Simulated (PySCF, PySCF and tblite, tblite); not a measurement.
**C3H10O2Si2: a path driven as a shift of bonds, and NMR exchange**

Aim: the barrier and rate of a shift of bonds in C3H10O2Si2 (`C=CC[SiH2][SiH](O)O`), and what it does to NMR lines.

Programs: PySCF 2.14.0 with density-fitted response routines of our own, and tblite 0.8.0. All values are computed, except where a source is named. Atoms count from 0 throughout.

## Step 1: The starting structure

17 atoms, charge 0, multiplicity 1; geometry from: force field or distance geometry start.

Bonds of the start (Å): C0–C1 1.36, C0–H7 1.09, C0–H8 1.08, C1–C2 1.49, C1–H9 1.08, C2–H10 1.10, C2–H11 1.10, C2–Si3 1.87, O5–H15 0.96, O6–H16 0.98, Si3–H12 1.51, Si3–H13 1.49, Si3–Si4 2.33, Si4–H14 1.48, Si4–O5 1.66, Si4–O6 1.65.

## Step 2: GFN2-xTB relaxation, start minimum

What the job is given:

```
{"job": {"xc": "GFN2-xTB", "basis": "xTB", "kind": "relax"}, "charge": 0, "multiplicity": 1}
C      3.432400     0.208900     0.400800
C      2.386800     0.133700    -0.457800
C      0.997700     0.558600    -0.109600
Si    -0.291200    -0.798400    -0.185100
Si    -2.357700     0.118100     0.383400
O     -2.807800     1.295900    -0.701900
O     -3.554600    -1.021300     0.368100
H      3.313200     0.599300     1.415000
H      4.422700    -0.107800     0.100400
H      2.567900    -0.251500    -1.449100
H      0.699600     1.346500    -0.823800
H      0.959800     1.016800     0.885200
H      0.034200    -1.884000     0.808800
H     -0.334200    -1.410700    -1.542400
H     -2.299900     0.710500     1.736200
H     -3.537900     1.049100    -1.273800
H     -3.638100    -1.551500     1.184100
```

On the command line:

```
> OMP_NUM_THREADS=1 python ens_run.py task.json out
```

One launch serves the whole session.

Output:

```text
step      E/eV     max force
  0    -630.12337    2.081
  1    -630.20652    1.561
  2    -630.24626    0.562
  3    -630.26207    0.319
  4    -630.27271    0.246
  5    -630.28031    0.258
  6    -630.28621    0.259
  7    -630.29294    0.253
  8    -630.30073    0.228
  9    -630.30746    0.219
 10    -630.31178    0.165
 11    -630.31471    0.126
 12    -630.31748    0.146
 13    -630.32013    0.135
 14    -630.32233    0.136
 15    -630.32426    0.107
 16    -630.32632    0.137
 17    -630.32882    0.143
 18    -630.33141    0.109
 19    -630.33370    0.117
 20    -630.33569    0.135
 21    -630.33791    0.132
 22    -630.33981    0.182
 23    -630.34203    0.094
 24    -630.34360    0.090
 25    -630.34473    0.092
 26    -630.34567    0.074
 27    -630.34685    0.097
 28    -630.34786    0.088
 29    -630.34885    0.092
 30    -630.34979    0.126
 31    -630.35102    0.098
 32    -630.35305    0.090
 33    -630.35449    0.094
 34    -630.35603    0.093
 35    -630.35713    0.071
 36    -630.35781    0.106
 37    -630.35830    0.129
 38    -630.35889    0.069
 39    -630.35967    0.054
 40    -630.35999    0.044
 41    -630.36037    0.042
 42    -630.36071    0.043
 43    -630.36106    0.047
 44    -630.36129    0.043
 45    -630.36145    0.033
 46    -630.36156    0.030
 47    -630.36166    0.027
 48    -630.36176    0.025
 49    -630.36186    0.020
 50    -630.36195    0.023
 51    -630.36205    0.027
 52    -630.36219    0.039
 53    -630.36237    0.041
 54    -630.36254    0.037
 55    -630.36269    0.039
 56    -630.36283    0.033
 57    -630.36299    0.034
 58    -630.36321    0.035
 59    -630.36343    0.029
 60    -630.36359    0.027
 61    -630.36372    0.032
 62    -630.36390    0.035
 63    -630.36421    0.043
 64    -630.36464    0.050
 65    -630.36508    0.049
 66    -630.36538    0.039
 67    -630.36557    0.037
 68    -630.36571    0.041
 69    -630.36584    0.020
 70    -630.36594    0.022
 71    -630.36601    0.020
 72    -630.36606    0.019
 73    -630.36614    0.019
 74    -630.36621    0.022
 75    -630.36628    0.020
 76    -630.36633    0.015
 77    -630.36637    0.012
 78    -630.36640    0.009
 79    -630.36642    0.009
 80    -630.36644    0.010
 81    -630.36645    0.010
 82    -630.36647    0.013
 83    -630.36650    0.015
 84    -630.36654    0.016
 85    -630.36658    0.017
 86    -630.36661    0.016
 87    -630.36664    0.017
 88    -630.36665    0.013
 89    -630.36666    0.007
 90    -630.36666    0.007
 91    -630.36667    0.008
 92    -630.36667    0.009
 93    -630.36668    0.007
 94    -630.36669    0.009
 95    -630.36669    0.010
 96    -630.36671    0.011
 97    -630.36672    0.012
 98    -630.36673    0.009
 99    -630.36675    0.011
100    -630.36676    0.011
101    -630.36678    0.013
102    -630.36681    0.017
103    -630.36684    0.019
104    -630.36688    0.016
105    -630.36691    0.014
106    -630.36694    0.018
107    -630.36697    0.019
108    -630.36702    0.018
109    -630.36707    0.019
110    -630.36712    0.019
111    -630.36716    0.018
112    -630.36721    0.017
113    -630.36725    0.014
114    -630.36729    0.014
115    -630.36731    0.014
116    -630.36733    0.012
117    -630.36735    0.012
118    -630.36738    0.012
119    -630.36739    0.011
120    -630.36741    0.009
121    -630.36743    0.010
122    -630.36745    0.014
123    -630.36748    0.014
124    -630.36750    0.013
125    -630.36752    0.013
126    -630.36754    0.012
127    -630.36756    0.011
128    -630.36758    0.010
129    -630.36760    0.013
130    -630.36762    0.015
131    -630.36765    0.015
132    -630.36769    0.015
133    -630.36773    0.015
134    -630.36777    0.019
135    -630.36782    0.022
136    -630.36788    0.021
137    -630.36793    0.017
138    -630.36797    0.017
139    -630.36801    0.018
140    -630.36805    0.021
141    -630.36810    0.023
142    -630.36817    0.021
143    -630.36820    0.017
144    -630.36824    0.017
145    -630.36828    0.020
146    -630.36831    0.020
147    -630.36835    0.022
148    -630.36838    0.024
149    -630.36844    0.018
150    -630.36850    0.023
151    -630.36855    0.023
152    -630.36860    0.017
153    -630.36865    0.029
154    -630.36872    0.040
155    -630.36882    0.043
156    -630.36889    0.023
157    -630.36894    0.015
158    -630.36897    0.016
159    -630.36900    0.023
160    -630.36903    0.025
161    -630.36906    0.018
162    -630.36909    0.010
163    -630.36911    0.009
164    -630.36912    0.012
165    -630.36914    0.013
166    -630.36916    0.011
167    -630.36919    0.010
168    -630.36921    0.011
169    -630.36923    0.010
170    -630.36924    0.011
171    -630.36925    0.011
172    -630.36927    0.007
173    -630.36928    0.008
174    -630.36929    0.006
175    -630.36929    0.006
176    -630.36930    0.008
177    -630.36931    0.006
178    -630.36932    0.005
179    -630.36932    0.004
180    -630.36932    0.004
181    -630.36933    0.005
182    -630.36933    0.005
183    -630.36934    0.004
184    -630.36934    0.005
185    -630.36934    0.004
186    -630.36934    0.003
```

Gain 0.246 eV; displacement 0.35 Å root mean square.

## Step 3: Relaxed scan, to the middle

What the job is given:

```
{"job": {"xc": "GFN2-xTB", "basis": "xTB", "coordinate": [["d", [3, 2], 1], ["d", [3, 0], -1]], "kind": "drive"}, "charge": 0, "multiplicity": 1}
C      3.311989    -0.062948     0.504683
C      2.394914     0.186613    -0.413382
C      1.046855     0.737463    -0.135342
Si    -0.287136    -0.622714    -0.310527
Si    -2.342565     0.165483     0.336099
O     -2.986174     0.854740    -0.983365
O     -3.375584    -1.051378     0.705376
H      3.140298     0.155186     1.546453
H      4.269461    -0.489038     0.258635
H      2.594040    -0.046820    -1.451249
H      0.822635     1.541027    -0.838697
H      1.016776     1.159527     0.870176
H      0.146951    -1.758136     0.532142
H     -0.210091    -1.141586    -1.687644
H     -2.410509     1.119415     1.456137
H     -3.933616     0.904019    -1.084264
H     -3.205241    -1.638822     1.433125
```

Output:

```text
point  coordinate     E/eV
  0     -1.673     -630.36182
  1     -1.526     -630.34139
  2     -1.380     -630.30632
  3     -1.238     -630.25076
  4     -1.100     -630.16400
  5     -0.955     -630.07972
  6     -0.825     -629.93569
  7     -0.694     -629.73426
  8     -0.556     -629.47640
  9     -0.418     -629.17856
 10     -0.205     -628.83939
 11      0.004     -628.83282
```

The highest point is number 11, 35.3 kcal/mol above the first.

## Step 4: Relaxed scan, from the middle, back

What the job is given:

```
{"job": {"xc": "GFN2-xTB", "basis": "xTB", "coordinate": [["d", [3, 2], 1], ["d", [3, 0], -1]], "kind": "drive"}, "charge": 0, "multiplicity": 1}
C      2.263431    -0.566167    -0.365060
C      1.565950     0.622839    -0.489155
C      1.143525     1.377956     0.624312
Si     0.224681    -0.651154     0.522955
Si    -1.865797     0.110717    -0.010523
O     -2.025536     0.137007    -1.626170
O     -2.964243    -0.989322     0.500311
H      2.923879    -0.716130     0.469912
H      2.484263    -1.150741    -1.239779
H      1.129715     0.854580    -1.452502
H      0.647250     2.313289     0.415702
H      1.811180     1.423987     1.472038
H      0.637185    -0.794237     1.917573
H      0.186089    -2.124264     0.108275
H     -2.308009     1.411143     0.521230
H     -2.882932     0.005096    -2.025037
H     -3.043035    -1.212414     1.420361
```

Output:

```text
point  coordinate     E/eV
  0     -0.184     -628.89108
  1     -0.416     -629.18748
  2     -0.565     -629.50331
  3     -0.704     -629.75508
  4     -0.844     -629.96623
  5     -0.980     -630.11269
  6     -1.118     -630.20780
  7     -1.256     -630.25183
```

## Step 5: Relaxed scan, from the middle, on

job is that of step 4.

Output:

```text
point  coordinate     E/eV
  0      0.225     -628.98353
  1      0.406     -629.28003
  2      0.561     -629.56458
  3      0.706     -629.82314
  4      0.842     -630.01036
  5      0.978     -630.14574
  6      1.117     -630.23432
  7      1.258     -630.27722
```

## Step 6: Nudged elastic band, leg 1

What the job is given:

```
{"job": {"xc": "GFN2-xTB", "basis": "xTB", "kind": "neb"}, "charge": 0, "multiplicity": 1}
C      3.310813     0.010797     0.463202
C      2.376880     0.264489    -0.436569
C      1.019921     0.776057    -0.129054
Si    -0.279358    -0.618074    -0.310519
Si    -2.363049     0.142388     0.278869
O     -3.140866     0.387549    -1.122786
O     -3.253906    -1.002576     1.040340
H      3.147799     0.196950     1.512443
H      4.274179    -0.387198     0.194258
H      2.568849     0.063681    -1.482552
H      0.766461     1.586740    -0.813922
H      0.994172     1.178989     0.884365
H      0.176976    -1.729813     0.551684
H     -0.170813    -1.142523    -1.681961
H     -2.462423     1.359454     1.102757
H     -4.092509     0.328634    -1.158004
H     -2.988488    -1.356962     1.881685
```

Output:

```text
image   E - E0 / eV
  0       0.0000
  1       0.0772
  2       0.1114
  3       0.3954
  4      10.9772
  5       1.5787
  6      -0.0043
```

The run did not converge, so its numbers are no properties of the molecule.

## Step 7: Saddle search, leg 1

What the job is given:

```
{"job": {"xc": "GFN2-xTB", "basis": "xTB", "kind": "saddle"}, "charge": 0, "multiplicity": 1}
C      2.267690    -0.569237    -0.410027
C      1.570209     0.619769    -0.534122
C      1.147784     1.374886     0.579344
Si     0.228940    -0.654223     0.477988
Si    -1.861538     0.107647    -0.055490
O     -2.021277     0.133938    -1.671137
O     -2.959984    -0.992392     0.455344
H      2.928138    -0.719199     0.424945
H      2.488522    -1.153811    -1.284746
H      1.133974     0.851510    -1.497470
H      0.651509     2.310220     0.370735
H      1.815439     1.420917     1.427071
H      0.641444    -0.797307     1.872606
H      0.190348    -2.127334     0.063308
H     -2.303750     1.408073     0.476263
H     -2.878673     0.002027    -2.070004
H     -3.038776    -1.215484     1.375394
```

Output:

```text
step      E/eV     max force
  0    -628.83282   0.1209
  1    -628.83471   0.0492
  2    -628.83669   0.0890
  3    -628.83847   0.1934
  4    -628.83802   0.0622
  5    -628.83910   0.0783
  6    -628.84036   0.0151
  7    -628.84172   0.0492
  8    -628.84097   0.0067
  9    -628.84178   0.0141
 10    -628.84256   0.0159
 11    -628.84333   0.0088
 12    -628.84430   0.0276
 13    -628.84374   0.0042
 14    -628.84430   0.0090
 15    -628.84484   0.0100
 16    -628.84537   0.0058
 17    -628.84607   0.0164
 18    -628.84675   0.0194
 19    -628.84742   0.0193
 20    -628.84807   0.0197
 21    -628.84896   0.0205
 22    -628.84977   0.0394
 23    -628.85064   0.0378
 24    -628.85167   0.0699
 25    -628.85120   0.0122
 26    -628.85190   0.0137
 27    -628.85259   0.0255
 28    -628.85331   0.0252
 29    -628.85431   0.0422
 30    -628.85539   0.0462
 31    -628.85668   0.0271
 32    -628.85811   0.0809
 33    -628.85740   0.0083
 34    -628.85835   0.0246
 35    -628.85779   0.0062
 36    -628.85835   0.0058
 37    -628.85891   0.0095
 38    -628.85950   0.0095
 39    -628.86010   0.0095
 40    -628.86071   0.0095
 41    -628.86159   0.0095
 42    -628.86281   0.0307
 43    -628.86209   0.0054
 44    -628.86280   0.0099
 45    -628.86353   0.0114
 46    -628.86427   0.0065
 47    -628.86530   0.0190
 48    -628.86635   0.0217
 49    -628.86741   0.0218
 50    -628.86848   0.0218
 51    -628.86994   0.0224
 52    -628.87129   0.0434
 53    -628.87264   0.0401
 54    -628.87416   0.0772
 55    -628.87343   0.0146
 56    -628.87436   0.0158
 57    -628.87518   0.0277
 58    -628.87592   0.0267
 59    -628.87667   0.0454
 60    -628.87718   0.0452
 61    -628.87749   0.0134
 62    -628.87753   0.0073
 63    -628.87753   0.0014
lowest wavenumbers (cm-1): -373.3 31.8 76.8 97.8 167.7 179.1
```

Point group C1; 1 imaginary mode, 373i cm⁻¹, carried by C0, C2, Si3, C1. It was not shown to link both ends.

## Step 8: DFT refinement, start: B3LYP-D3(BJ)/def2-SVP

What the job is given:

```
{"job": {"xc": "B3LYP", "basis": "def2-SVP", "kind": "refine"}, "charge": 0, "multiplicity": 1}
C      3.310813     0.010797     0.463202
C      2.376880     0.264489    -0.436569
C      1.019921     0.776057    -0.129054
Si    -0.279358    -0.618074    -0.310519
Si    -2.363049     0.142388     0.278869
O     -3.140866     0.387549    -1.122786
O     -3.253906    -1.002576     1.040340
H      3.147799     0.196950     1.512443
H      4.274179    -0.387198     0.194258
H      2.568849     0.063681    -1.482552
H      0.766461     1.586740    -0.813922
H      0.994172     1.178989     0.884365
H      0.176976    -1.729813     0.551684
H     -0.170813    -1.142523    -1.681961
H     -2.462423     1.359454     1.102757
H     -4.092509     0.328634    -1.158004
H     -2.988488    -1.356962     1.881685
```

Output:

```text
step      E/eV     max force
  0    -23116.09721   1.4635
  1    -23116.25299   0.8721
  2    -23116.30154   0.9025
  3    -23116.30243   1.2570
  4    -23116.32236   0.6201
  5    -23116.32825   0.6124
  6    -23116.33381   0.3272
  7    -23116.33625   0.4156
  8    -23116.32293   0.7082
  9    -23116.34257   0.2064
 10    -23116.34907   0.1811
 11    -23116.35421   0.2108
 12    -23116.35915   0.1263
 13    -23116.35795   0.4505
 14    -23116.36188   0.1489
 15    -23116.36375   0.1662
 16    -23116.36599   0.1513
 17    -23116.36860   0.0466
 18    -23116.37155   0.1662
 19    -23116.37491   0.2318
 20    -23116.37699   0.4198
 21    -23116.38024   0.1369
 22    -23116.37757   0.2983
 23    -23116.38080   0.1970
 24    -23116.38192   0.2010
```

Run time: 5.5 min. Hardware: 1 thread of Arm Neoverse V2, shared host; peak memory 0.63 GiB.

Why it failed: The run ended before it met its thresholds. Numbers from the part that failed are no properties of the molecule.

## Step 9: Shieldings, start: PBE0/pcSseg-1

Changed since step 8:

```diff
@@ -1,2 +1,2 @@
-{"job": {"xc": "B3LYP", "basis": "def2-SVP", "kind": "refine"}, "charge": 0, "multiplicity": 1}
+{"job": {"kind": "nmr", "xc": "PBE0", "basis": "pcSseg-1", "pop": false}, "charge": 0, "multiplicity": 1}
 C      3.310813     0.010797     0.463202
```

Output:

```text
coarse grid: 14880 points
cycle   1  E = -848.9737787133  dE =  7.501e-01  |g| = 1.015e+00  |ddm| = 3.665e+00
cycle   2  E = -848.7514353011  dE =  2.223e-01  |g| = 1.489e+00  |ddm| = 2.099e+00
cycle   3  E = -849.1626354355  dE = -4.112e-01  |g| = 9.559e-02  |ddm| = 1.461e+00
cycle   4  E = -849.1642704629  dE = -1.635e-03  |g| = 4.317e-02  |ddm| = 1.209e-01
cycle   5  E = -849.1647272638  dE = -4.568e-04  |g| = 9.234e-03  |ddm| = 4.233e-02
cycle   6  E = -849.1647433002  dE = -1.604e-05  |g| = 3.812e-03  |ddm| = 1.002e-02
cycle   7  E = -849.1647461146  dE = -2.814e-06  |g| = 8.346e-04  |ddm| = 3.344e-03
final grid: 133616 points
cycle   8  E = -849.2244734908  dE = -2.661e-05  |g| = 8.775e-03  |ddm| = 2.364e-02
cycle   9  E = -849.2244625429  dE =  1.095e-05  |g| = 1.156e-02  |ddm| = 1.607e-02
cycle  10  E = -849.2244896577  dE = -2.711e-05  |g| = 9.218e-04  |ddm| = 9.633e-03
cycle  11  E = -849.2244898226  dE = -1.650e-07  |g| = 1.926e-04  |ddm| = 8.566e-04
cycle  12  E = -849.2244898307  dE = -8.024e-09  |g| = 6.484e-05  |ddm| = 2.145e-04
cycle  13  E = -849.2244898316  dE = -8.854e-10  |g| = 2.674e-05  |ddm| = 7.984e-05
converged SCF energy = -849.2244898316

GIAO shielding tensors (ppm)
atom      isotropic    diamagn.    paramagn.     s11        s22        s33       span
  0 C       68.895     253.013    -184.118    -41.030     91.341    156.374    197.404
  1 C       40.905     256.573    -215.668    -83.689     46.895    159.510    243.199
  2 C      167.011     254.171     -87.160    154.486    156.460    190.086     35.600
  3 Si     418.933     883.660    -464.727    366.185    417.176    473.438    107.252
  4 Si     355.053     877.328    -522.274    324.609    362.421    378.129     53.520
  5 O      293.921     385.320     -91.400    247.841    288.316    345.605     97.764
  6 O      284.798     387.409    -102.611    242.098    272.643    339.653     97.555
  7 H       26.505      31.858      -5.353     23.062     25.743     30.712      7.650
  8 H       26.631      27.924      -1.292     23.689     25.544     30.660      6.970
  9 H       25.506      30.843      -5.337     23.230     24.664     28.623      5.393
 10 H       30.097      32.632      -2.535     25.900     28.887     35.505      9.605
 11 H       30.053      34.358      -4.305     26.129     29.671     34.359      8.230
 12 H       28.296      32.370      -4.074     24.984     27.585     32.318      7.333
 13 H       27.756      31.445      -3.689     24.648     26.586     32.033      7.385
 14 H       25.883      29.779      -3.896     22.887     23.868     30.894      8.007
 15 H       29.893      28.028       1.865     21.521     24.849     43.308     21.787
 16 H       30.720      32.103      -1.383     22.627     25.680     43.854     21.227
```

It took 18 s on 1 thread of Arm Neoverse V2, shared host; peak memory 0.86 GiB.

Key values: HOMO -6.95 eV, LUMO -0.06 eV; dipole 1.59 D.

## Step 10: Shieldings, saddle of leg 1: PBE0/pcSseg-1

What the job is given:

```
{"job": {"kind": "nmr", "xc": "PBE0", "basis": "pcSseg-1", "pop": false}, "charge": 0, "multiplicity": 1}
C      2.385816    -0.222534    -0.423537
C      1.575447     0.833049    -0.070449
C      0.916348     0.919119     1.179627
Si     0.246572    -0.825405    -0.073561
Si    -1.820449     0.024032    -0.546459
O     -2.579302    -1.263853    -1.169280
O     -2.679540     0.379440     0.799005
H      2.927910    -0.765130     0.327998
H      2.778850    -0.289445    -1.421383
H      1.257725     1.504402    -0.858349
H      0.367480     1.831066     1.371957
H      1.459882     0.559256     2.041152
H      0.551084    -1.643001     1.098889
H      0.435334    -1.838070    -1.188972
H     -1.974931     1.175557    -1.453629
H     -3.524240    -1.348714    -1.068115
H     -2.323986     0.970232     1.455107
```

Output:

```text
coarse grid: 14880 points
cycle   1  E = -848.8894714836  dE =  9.636e-01  |g| = 1.018e+00  |ddm| = 3.750e+00
cycle   2  E = -848.6483872375  dE =  2.411e-01  |g| = 1.519e+00  |ddm| = 2.380e+00
cycle   3  E = -849.0793056543  dE = -4.309e-01  |g| = 1.025e-01  |ddm| = 1.690e+00
cycle   4  E = -849.0811891329  dE = -1.883e-03  |g| = 4.519e-02  |ddm| = 1.358e-01
cycle   5  E = -849.0816761796  dE = -4.870e-04  |g| = 1.005e-02  |ddm| = 5.142e-02
cycle   6  E = -849.0816978746  dE = -2.169e-05  |g| = 3.195e-03  |ddm| = 1.298e-02
cycle   7  E = -849.0816995601  dE = -1.685e-06  |g| = 9.338e-04  |ddm| = 3.313e-03
final grid: 133616 points
cycle   8  E = -849.1416923536  dE = -3.042e-05  |g| = 9.363e-03  |ddm| = 2.765e-02
cycle   9  E = -849.1416760883  dE =  1.627e-05  |g| = 1.287e-02  |ddm| = 2.095e-02
cycle  10  E = -849.1417108649  dE = -3.478e-05  |g| = 1.029e-03  |ddm| = 1.285e-02
cycle  11  E = -849.1417110711  dE = -2.063e-07  |g| = 3.299e-04  |ddm| = 1.343e-03
cycle  12  E = -849.1417110952  dE = -2.404e-08  |g| = 1.636e-04  |ddm| = 5.534e-04
cycle  13  E = -849.1417111022  dE = -6.999e-09  |g| = 3.112e-05  |ddm| = 2.227e-04
cycle  14  E = -849.1417111024  dE = -2.419e-10  |g| = 6.838e-06  |ddm| = 4.581e-05
converged SCF energy = -849.1417111024

GIAO shielding tensors (ppm)
atom      isotropic    diamagn.    paramagn.     s11        s22        s33       span
  0 C      100.342     259.590    -159.249     28.146    107.903    164.975    136.829
  1 C       32.874     260.160    -227.287   -108.087     37.977    168.731    276.818
  2 C      129.668     260.525    -130.857     92.873    129.252    166.879     74.006
  3 Si     497.417     875.992    -378.575    429.066    520.099    543.086    114.020
  4 Si     383.734     877.638    -493.904    363.273    375.392    412.538     49.265
  5 O      294.488     384.660     -90.172    251.966    283.586    347.911     95.945
  6 O      301.579     390.092     -88.514    266.141    303.998    334.597     68.456
  7 H       25.475      32.055      -6.580     22.772     24.299     29.354      6.582
  8 H       29.101      31.983      -2.882     25.333     28.008     33.962      8.629
  9 H       22.240      33.373     -11.133     15.571     24.804     26.344     10.773
 10 H       30.154      34.630      -4.476     27.612     28.844     34.006      6.394
 11 H       28.529      33.751      -5.223     25.450     27.957     32.179      6.729
 12 H       24.919      30.131      -5.211     23.232     24.833     26.691      3.459
 13 H       25.260      29.538      -4.278     17.547     24.729     33.504     15.957
 14 H       25.899      29.498      -3.599     23.007     23.155     31.535      8.528
 15 H       29.971      28.562       1.409     22.208     25.064     42.641     20.433
 16 H       30.344      33.298      -2.953     22.065     25.908     43.059     20.994
```

It took 19 s on 1 thread of Arm Neoverse V2, shared host; peak memory 0.86 GiB.

This run: HOMO -5.46 eV, LUMO -0.97 eV; dipole 2.10 D.

[end of part 1 of 2]
